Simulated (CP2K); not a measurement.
**AlNH3SCl (SMILES [NH2][Al]([SH])[Cl]), step by step**

Wanted: a structure relaxation (MNDO), then a structure relaxation (MNDO), then a structure relaxation (MNDO), then a geometry optimisation (MNDO), then a geometry optimisation (MNDO), then a structure relaxation (MNDO) of AlNH3SCl. 

The calculation is run with CP2K 2026.2.

4 further runs of the same task are left out: 4 set aside as unsound or not needed.

### 1 The system as given

AlNH3SCl has 7 atoms, charge 0, and is taken as a singlet. SMILES: `[NH2][Al]([SH])[Cl]`. One bond was lengthened or shortened from a relaxed shape. The run starts from this shape.

Bond lengths: N1–Al2 1.754 Å, Al2–S3 2.173 Å, Al2–Cl4 2.090 Å, N1–H5 1.006 Å, N1–H6 1.007 Å, S3–H7 1.211 Å. Angles: N1–Al2–S3 123.5°, N1–Al2–Cl4 119.0°, S3–Al2–Cl4 117.6°, Al2–N1–H5 125.8°, Al2–N1–H6 123.5°, Al2–S3–H7 92.8°, H5–N1–H6 110.7°.

### 2 A geometry optimisation at MNDO (held atoms (7, 3), held value 1.2105 angstrom, restraint k 0.5 a.u.) (run 1)

Contents of job.inp:

```
&FORCE_EVAL
  METHOD QS
  &DFT
    &QS
      METHOD MNDO
      EPS_DEFAULT 1.0E-10
      &SE
        &COULOMB
          CUTOFF [angstrom] 50
          RC_RANGE [angstrom] 0
        &END COULOMB
        &EXCHANGE
          CUTOFF [angstrom] 50
          RC_RANGE [angstrom] 0
        &END EXCHANGE
      &END SE
    &END QS
    &POISSON
      PERIODIC NONE
      POISSON_SOLVER ANALYTIC
    &END POISSON
    # SCF settings
    &SCF
      SCF_GUESS ATOMIC
      EPS_SCF 1.0E-07
      MAX_SCF 100
      ADDED_MOS 4
      &DIAGONALIZATION
        ALGORITHM STANDARD
      &END DIAGONALIZATION
      &MIXING
        METHOD DIRECT_P_MIXING
        ALPHA 0.4
      &END MIXING
    &END SCF
    &PRINT
      &MOMENTS
        PERIODIC F
        REFERENCE COM
        MAX_MOMENT 1
      &END MOMENTS
      &MULLIKEN OFF
      &END MULLIKEN
      &HIRSHFELD OFF
      &END HIRSHFELD
    &END PRINT
  &END DFT
  &SUBSYS
    # vacuum box
    &CELL
      ABC 15.8 15.5 13.9
      PERIODIC NONE
    &END CELL
    &COORD
      SCALED T
      N    0.44479421   0.57014839   0.53212392
      Al   0.47065497   0.46367742   0.50111673
      S    0.59297142   0.40545161   0.53087212
      Cl   0.38002206   0.38758710   0.43185773
      H    0.48319294   0.61241290   0.56547644
      H    0.38811066   0.59714194   0.51831817
      H    0.61997794   0.47044516   0.56814227
    &END COORD
    &COLVAR
      &DISTANCE
        ATOMS 7 3
      &END DISTANCE
    &END COLVAR
  &END SUBSYS
&END FORCE_EVAL

&MOTION
  &GEO_OPT
    OPTIMIZER BFGS
    MAX_ITER 100
    MAX_FORCE 0.001
    RMS_FORCE 6.7E-04
  &END GEO_OPT
  &CONSTRAINT
    &COLLECTIVE
      COLVAR 1
      INTERMOLECULAR T
      TARGET [angstrom] 1.2105
      &RESTRAINT
        K 0.5
      &END RESTRAINT
    &END COLLECTIVE
  &END CONSTRAINT
  &PRINT
    &TRAJECTORY
      &EACH
        GEO_OPT 1
      &END EACH
    &END TRAJECTORY
    &FORCES ON
      &EACH
        GEO_OPT 1
      &END EACH
    &END FORCES
    &RESTART OFF
    &END RESTART
    &RESTART_HISTORY OFF
    &END RESTART_HISTORY
  &END PRINT
&END MOTION

&GLOBAL
  PROJECT_NAME job
  RUN_TYPE GEO_OPT
  PRINT_LEVEL LOW
&END GLOBAL
```

Run with:

```bash
$ OMP_NUM_THREADS=1 cp2k.psmp -i job.inp -o job.out
```

Output:

```text
CP2K| version string:                                       CP2K version 2026.2
[...]
 GLOBAL| Method name                                                        CP2K
[...]
 GLOBAL| Run type                                                        GEO_OPT
[...]
                             - Atoms:                                          7
[...]
                             - Spherical basis functions:                     19
[...]
 Number of electrons:                                                         24
[...]
     1 P_Mix/Diag. 0.40E+00    0.0     0.74866649       -28.3902634197 -2.84E+01
[...]
  *** SCF run converged in    19 steps ***
[...]
 ENERGY| Total FORCE_EVAL ( QS ) energy [hartree]            -32.492574184625710
[...]
 OPT| Step number                                                              0
[...]
 OPT| Total energy [hartree]                                      -32.4925741846
[...]
 OPT| Step number                                                             10
[...]
 OPT| Total energy [hartree]                                      -32.5032755571
[...]
 OPT| Step number                                                             11
[...]
 OPT| Total energy [hartree]                                      -32.5032759178
[...]
 ***                    GEOMETRY OPTIMIZATION COMPLETED                      ***
[...]
     7 DIIS/Diag.  0.50E-07    0.0     0.00000005       -32.5043198448 -1.18E-12
  *** SCF run converged in     7 steps ***
  Core-core repulsion energy [eV]:                           1136.54925744088882
  Core Hamiltonian energy [eV]:                             -1474.53357628174081
  Two-electron integral energy [eV]:                        -1093.00641090432555
  Electronic energy [eV]:                                   -2021.03678173390358
  Total energy [eV]:                                         -884.48752429301464
  Atomic reference energy [eV]:                               881.16088447957645
  Heat of formation [kcal/mol]:                               -76.71414261533965
[...]
 SE_DIPOLE| Moment [Debye]         -0.48496762      -3.86854201      -1.55739901
 SE_DIPOLE| Derivative [a.u.]       0.00000000       0.00000000       0.00000000
 ENERGY| Total FORCE_EVAL ( QS ) energy [hartree]            -32.503275917824794
[...]
```

Run time: 0.38 s. Hardware: 1 thread of Arm Neoverse V2, shared host.

The path in brief:

```csv
step,energy from the first frame kept (eV)
1,0.0000
2,-0.1057
3,-0.1166
4,-0.1206
5,-0.1212
6,-0.1214
7,-0.1215
8,-0.1216
9,-0.1217
10,-0.1217
11,-0.1217
12,-0.1217
```

After the run. Bond lengths: N1–Al2 1.688 Å, Al2–S3 2.047 Å, Al2–Cl4 2.083 Å, N1–H5 0.990 Å, N1–H6 0.991 Å, S3–H7 1.235 Å. Angles: N1–Al2–S3 122.9°, N1–Al2–Cl4 117.4°, S3–Al2–Cl4 119.7°, Al2–N1–H5 125.6°, Al2–N1–H6 124.2°, Al2–S3–H7 104.9°, H5–N1–H6 110.2°.

### 3 A structure relaxation at MNDO (held atoms (7, 3), held value 1.2777 angstrom, restraint k 0.5 a.u.) (run 2)

Contents of molecule.inp:

```
&FORCE_EVAL
  METHOD Quickstep
  &DFT
    &QS
      METHOD MNDO
      EPS_DEFAULT 1.0E-10
      &SE
        &COULOMB
          CUTOFF [angstrom] 50
          RC_RANGE [angstrom] 0
        &END COULOMB
        &EXCHANGE
          CUTOFF [angstrom] 50
          RC_RANGE [angstrom] 0
        &END EXCHANGE
      &END SE
    &END QS
    &POISSON
      PERIODIC NONE
      POISSON_SOLVER ANALYTIC
    &END POISSON
    &SCF
      SCF_GUESS ATOMIC
      EPS_SCF 1.0E-07
      MAX_SCF 100
      ADDED_MOS 4
      &DIAGONALIZATION
        ALGORITHM STANDARD
      &END DIAGONALIZATION
      &MIXING
        METHOD DIRECT_P_MIXING
        ALPHA 0.4
      &END MIXING
    &END SCF
    &PRINT
      &MOMENTS
        PERIODIC F
        REFERENCE COM
        MAX_MOMENT 1
      &END MOMENTS
      &MULLIKEN OFF
      &END MULLIKEN
      &HIRSHFELD OFF
      &END HIRSHFELD
    &END PRINT
  &END DFT
  &SUBSYS
    &CELL
      ABC 15.8 15.5 13.9
      PERIODIC NONE
    &END CELL
    &COORD
      SCALED T
      N    0.44404459   0.57014839   0.53108939
      Al   0.46990535   0.46367742   0.50008219
      S    0.59222180   0.40545161   0.52983759
      Cl   0.37927244   0.38758710   0.43082320
      H    0.48244332   0.61241290   0.56444191
      H    0.38736104   0.59714194   0.51728363
      H    0.62072756   0.47405323   0.56917680
    &END COORD
    &COLVAR
      &DISTANCE
        ATOMS 7 3
      &END DISTANCE
    &END COLVAR
  &END SUBSYS
&END FORCE_EVAL
&MOTION
  &GEO_OPT
    OPTIMIZER BFGS
    MAX_ITER 100
    MAX_FORCE 0.001
    RMS_FORCE 6.7E-04
  &END GEO_OPT
  &CONSTRAINT
    &COLLECTIVE
      COLVAR 1
      INTERMOLECULAR T
      TARGET [angstrom] 1.2777
      &RESTRAINT
        K 0.5
      &END RESTRAINT
    &END COLLECTIVE
  &END CONSTRAINT
  &PRINT
    &TRAJECTORY
      &EACH
        GEO_OPT 1
      &END EACH
    &END TRAJECTORY
    &FORCES ON
      &EACH
        GEO_OPT 1
      &END EACH
    &END FORCES
    &RESTART OFF
    &END RESTART
    &RESTART_HISTORY OFF
    &END RESTART_HISTORY
  &END PRINT
&END MOTION
&GLOBAL
  PROJECT_NAME molecule
  RUN_TYPE GEO_OPT
  PRINT_LEVEL LOW
&END GLOBAL
```

Run with:

```bash
$ OMP_NUM_THREADS=1 cp2k.psmp molecule.inp > molecule.out
```

Output:

```text
CP2K| version string:                                       CP2K version 2026.2
[...]
 GLOBAL| Method name                                                        CP2K
[...]
 GLOBAL| Run type                                                        GEO_OPT
[...]
                             - Atoms:                                          7
[...]
                             - Spherical basis functions:                     19
[...]
 Number of electrons:                                                         24
[...]
     1 P_Mix/Diag. 0.40E+00    0.0     0.74869425       -28.4238952058 -2.84E+01
[...]
  *** SCF run converged in    21 steps ***
[...]
 ENERGY| Total FORCE_EVAL ( QS ) energy [hartree]            -32.497657497433678
[...]
 OPT| Step number                                                              0
[...]
 OPT| Total energy [hartree]                                      -32.4976574974
[...]
 OPT| Step number                                                             10
[...]
 OPT| Total energy [hartree]                                      -32.5067344368
[...]
 OPT| Step number                                                             11
[...]
 OPT| Total energy [hartree]                                      -32.5067347730
[...]
 ***                    GEOMETRY OPTIMIZATION COMPLETED                      ***
[...]
    10 DIIS/Diag.  0.38E-07    0.0     0.00000003       -32.5067825597 -3.55E-14
  *** SCF run converged in    10 steps ***
  Core-core repulsion energy [eV]:                           1134.67162646805696
  Core Hamiltonian energy [eV]:                             -1474.31634044015368
  Two-electron integral energy [eV]:                        -1089.81964840076967
  Electronic energy [eV]:                                   -2019.22616464053817
  Total energy [eV]:                                         -884.55453817248144
  Atomic reference energy [eV]:                               881.16088447957645
  Heat of formation [kcal/mol]:                               -78.25951951062332
[...]
 SE_DIPOLE| Moment [Debye]         -0.49137845      -3.84927147      -1.55286363
 SE_DIPOLE| Derivative [a.u.]       0.00000000       0.00000000       0.00000000
 ENERGY| Total FORCE_EVAL ( QS ) energy [hartree]            -32.506734772992978
[...]
```

Run time: 0.38 s. Hardware: 1 thread of Arm Neoverse V2, shared host.

Steps, from the record of the run:

```csv
step,energy from the first frame kept (eV)
1,0.0000
2,-0.0210
3,-0.0411
4,-0.0435
5,-0.0445
6,-0.0448
7,-0.0449
8,-0.0450
9,-0.0450
10,-0.0450
11,-0.0450
12,-0.0450
```

After the run. Bond lengths: N1–Al2 1.688 Å, Al2–S3 2.046 Å, Al2–Cl4 2.083 Å, N1–H5 0.990 Å, N1–H6 0.991 Å, S3–H7 1.283 Å. Angles: N1–Al2–S3 122.9°, N1–Al2–Cl4 117.4°, S3–Al2–Cl4 119.7°, Al2–N1–H5 125.5°, Al2–N1–H6 124.3°, Al2–S3–H7 104.4°, H5–N1–H6 110.2°.

### 4 A geometry optimisation at MNDO (held atoms (7, 3), held value 1.345 angstrom, restraint k 0.5 a.u.) (run 3)

Contents of job.inp:

```
&GLOBAL
  PROJECT job
  RUN_TYPE GEO_OPT
  PRINT_LEVEL LOW
&END

&FORCE_EVAL
  METHOD QS
  &DFT
    &QS
      METHOD MNDO
      EPS_DEFAULT 1.0E-10
      &SE
        &COULOMB
          CUTOFF [angstrom] 50
          RC_RANGE [angstrom] 0
        &END
        &EXCHANGE
          CUTOFF [angstrom] 50
          RC_RANGE [angstrom] 0
        &END
      &END
    &END
    ! no periodic images
    &POISSON
      PERIODIC NONE
      POISSON_SOLVER ANALYTIC
    &END
    &SCF
      SCF_GUESS ATOMIC
      EPS_SCF 1.0E-07
      MAX_SCF 100
      ADDED_MOS 4
      &DIAGONALIZATION
        ALGORITHM STANDARD
      &END
      &MIXING
        METHOD DIRECT_P_MIXING
        ALPHA 0.4
      &END
    &END
    ! extra output
    &PRINT
      &MOMENTS
        PERIODIC F
        REFERENCE COM
        MAX_MOMENT 1
      &END
      &MULLIKEN OFF
      &END
      &HIRSHFELD OFF
      &END
    &END
  &END
  ! atoms, cell and kinds
  &SUBSYS
    ! vacuum box
    &CELL
      ABC 15.8 15.5 14
      PERIODIC NONE
    &END
    &COORD
      SCALED T
      N    0.44329386   0.57014839   0.52983868
      Al   0.46915462   0.46367742   0.49905296
      S    0.59147108   0.40545161   0.52859582
      Cl   0.37852171   0.38758710   0.43028868
      H    0.48169259   0.61241290   0.56295296
      H    0.38661032   0.59714194   0.51613154
      H    0.62147829   0.47766665   0.56971132
    &END
    &COLVAR
      &DISTANCE
        ATOMS 7 3
      &END
    &END
  &END
&END

&MOTION
  &GEO_OPT
    OPTIMIZER BFGS
    MAX_ITER 100
    MAX_FORCE 0.001
    RMS_FORCE 6.7E-04
  &END
  &CONSTRAINT
    &COLLECTIVE
      COLVAR 1
      INTERMOLECULAR T
      TARGET [angstrom] 1.3450
      &RESTRAINT
        K 0.5
      &END
    &END
  &END
  &PRINT
    &TRAJECTORY
      &EACH
        GEO_OPT 1
      &END
    &END
    &FORCES ON
      &EACH
        GEO_OPT 1
      &END
    &END
    &RESTART OFF
    &END
    &RESTART_HISTORY OFF
    &END
  &END
&END
```

Run with:

```bash
$ OMP_NUM_THREADS=1 cp2k.psmp -i job.inp > job.out 2>&1
```

Output:

```text
CP2K| version string:                                       CP2K version 2026.2
[...]
 GLOBAL| Method name                                                        CP2K
[...]
 GLOBAL| Run type                                                        GEO_OPT
[...]
                             - Atoms:                                          7
[...]
                             - Spherical basis functions:                     19
[...]
 Number of electrons:                                                         24
[...]
     1 P_Mix/Diag. 0.40E+00    0.0     0.74871955       -28.4515398736 -2.85E+01
[...]
  *** SCF run converged in    21 steps ***
[...]
 ENERGY| Total FORCE_EVAL ( QS ) energy [hartree]            -32.496795809423730
[...]
 OPT| Step number                                                              0
[...]
 OPT| Total energy [hartree]                                      -32.4967958094
[...]
 OPT| Step number                                                             11
[...]
 OPT| Total energy [hartree]                                      -32.5059422663
[...]
 OPT| Step number                                                             12
[...]
 OPT| Total energy [hartree]                                      -32.5059425039
[...]
 ***                    GEOMETRY OPTIMIZATION COMPLETED                      ***
[...]
     9 DIIS/Diag.  0.32E-07    0.0     0.00000004       -32.5061684686 -7.11E-14
  *** SCF run converged in     9 steps ***
  Core-core repulsion energy [eV]:                           1132.86150059190209
  Core Hamiltonian energy [eV]:                             -1474.07441485485424
  Two-electron integral energy [eV]:                        -1086.64982728517271
  Electronic energy [eV]:                                   -2017.39932849744059
  Total energy [eV]:                                         -884.53782790553851
  Atomic reference energy [eV]:                               881.16088447957645
  Heat of formation [kcal/mol]:                               -77.87417156997223
[...]
 SE_DIPOLE| Moment [Debye]         -0.49799747      -3.83367745      -1.54989520
 SE_DIPOLE| Derivative [a.u.]       0.00000000       0.00000000       0.00000000
 ENERGY| Total FORCE_EVAL ( QS ) energy [hartree]            -32.505942503913346
[...]
```

Wall time 0.4 s (1 thread of Arm Neoverse V2, shared host).

Step by step:

```csv
step,energy from the first frame kept (eV)
1,0.0000
2,0.1338
3,-0.0397
4,-0.0436
5,-0.0454
6,-0.0457
7,-0.0459
8,-0.0460
9,-0.0460
10,-0.0461
11,-0.0461
12,-0.0461
13,-0.0461
```

After the run. Bond lengths: N1–Al2 1.688 Å, Al2–S3 2.045 Å, Al2–Cl4 2.083 Å, N1–H5 0.990 Å, N1–H6 0.991 Å, S3–H7 1.334 Å. Angles: N1–Al2–S3 123.0°, N1–Al2–Cl4 117.3°, S3–Al2–Cl4 119.7°, Al2–N1–H5 125.6°, Al2–N1–H6 124.2°, Al2–S3–H7 103.8°, H5–N1–H6 110.2°.

### 5 A geometry optimisation at MNDO (held atoms (7, 3), held value 1.4122 angstrom, restraint k 0.5 a.u.) (run 4)

Contents of run.inp:

```
&GLOBAL
 PROJECT run
 RUN_TYPE GEO_OPT
 PRINT_LEVEL LOW
&END

&FORCE_EVAL
 METHOD Quickstep
 &DFT
  CHARGE 0
  MULTIPLICITY 1
  &QS
   METHOD MNDO
   EPS_DEFAULT 1.0E-10
   &SE
    &COULOMB
     CUTOFF [angstrom] 50
     RC_RANGE [angstrom] 0
    &END
    &EXCHANGE
     CUTOFF [angstrom] 50
     RC_RANGE [angstrom] 0
    &END
   &END
  &END
  &POISSON
   PERIODIC NONE
   POISSON_SOLVER ANALYTIC
  &END
  &SCF
   SCF_GUESS ATOMIC
   EPS_SCF 1.0E-07
   MAX_SCF 100
   ADDED_MOS 4
   &DIAGONALIZATION
    ALGORITHM STANDARD
   &END
   &MIXING
    METHOD DIRECT_P_MIXING
    ALPHA 0.4
   &END
  &END
  &PRINT
   &MOMENTS
    PERIODIC F
    REFERENCE COM
    MAX_MOMENT 1
   &END
   &MULLIKEN OFF
   &END
   &HIRSHFELD OFF
   &END
  &END
 &END
 &SUBSYS
  &CELL
   ABC [angstrom] 15.9 15.5 14
   PERIODIC NONE
  &END
  &COORD
   SCALED T
   N    0.44290560   0.57014839   0.52881157
   Al   0.46860371   0.46367742   0.49802586
   S    0.59015088   0.40545161   0.52756871
   Cl   0.37854082   0.38758710   0.42926157
   H    0.48106283   0.61241290   0.56192586
   H    0.38657855   0.59714194   0.51510443
   H    0.62145918   0.48127471   0.57073843
  &END
  &COLVAR
   &DISTANCE
    ATOMS 7 3
   &END
  &END
 &END
&END

&MOTION
 &GEO_OPT
  OPTIMIZER BFGS
  MAX_ITER 100
  MAX_FORCE 0.001
  RMS_FORCE 6.7E-04
 &END
 &CONSTRAINT
  &COLLECTIVE
   COLVAR 1
   INTERMOLECULAR T
   TARGET [angstrom] 1.4122
   &RESTRAINT
    K 0.5
   &END
  &END
 &END
 &PRINT
  &TRAJECTORY
   &EACH
    GEO_OPT 1
   &END
  &END
  &FORCES ON
   &EACH
    GEO_OPT 1
   &END
  &END
  &RESTART OFF
  &END
  &RESTART_HISTORY OFF
  &END
 &END
&END
```

Run with:

```bash
$ OMP_NUM_THREADS=1 cp2k.psmp -i run.inp -o run.out
```

Output:

```text
CP2K| version string:                                       CP2K version 2026.2
[...]
 GLOBAL| Method name                                                        CP2K
[...]
 GLOBAL| Run type                                                        GEO_OPT
[...]
                             - Atoms:                                          7
[...]
                             - Spherical basis functions:                     19
[...]
 Number of electrons:                                                         24
[...]
     1 P_Mix/Diag. 0.40E+00    0.0     0.74874183       -28.4742004956 -2.85E+01
[...]
  *** SCF run converged in    21 steps ***
[...]
 ENERGY| Total FORCE_EVAL ( QS ) energy [hartree]            -32.491435672904558
[...]
 OPT| Step number                                                              0
[...]
 OPT| Total energy [hartree]                                      -32.4914356729
[...]
 OPT| Step number                                                             10
[...]
 OPT| Total energy [hartree]                                      -32.5015269743
[...]
 OPT| Step number                                                             11
[...]
 OPT| Total energy [hartree]                                      -32.5015275101
[...]
 ***                    GEOMETRY OPTIMIZATION COMPLETED                      ***
[...]
    10 DIIS/Diag.  0.38E-07    0.0     0.00000002       -32.5026445308 -8.53E-14
  *** SCF run converged in    10 steps ***
  Core-core repulsion energy [eV]:                           1131.04842930238283
  Core Hamiltonian energy [eV]:                             -1473.80291449709853
  Two-electron integral energy [eV]:                        -1083.37490297007639
  Electronic energy [eV]:                                   -2015.49036598213684
  Total energy [eV]:                                         -884.44193667975401
  Atomic reference energy [eV]:                               881.16088447957645
  Heat of formation [kcal/mol]:                               -75.66286719590707
[...]
 SE_DIPOLE| Moment [Debye]         -0.51000503      -3.81233786      -1.54674537
 SE_DIPOLE| Derivative [a.u.]       0.00000000       0.00000000       0.00000000
 ENERGY| Total FORCE_EVAL ( QS ) energy [hartree]            -32.501527510050309
[...]
```

Run time: 0.4 s. Hardware: 1 thread of Arm Neoverse V2, shared host.

Step by step:

```csv
step,energy from the first frame kept (eV)
1,0.0000
2,-0.1186
3,-0.2209
4,-0.2289
5,-0.2303
6,-0.2307
7,-0.2310
8,-0.2310
9,-0.2311
10,-0.2311
11,-0.2311
12,-0.2311
```

After the run. Bond lengths: N1–Al2 1.689 Å, Al2–S3 2.044 Å, Al2–Cl4 2.083 Å, N1–H5 0.990 Å, N1–H6 0.991 Å, S3–H7 1.387 Å. Angles: N1–Al2–S3 123.0°, N1–Al2–Cl4 117.3°, S3–Al2–Cl4 119.7°, Al2–N1–H5 125.5°, Al2–N1–H6 124.3°, Al2–S3–H7 103.3°, H5–N1–H6 110.2°.

[end of part 1 of 2]
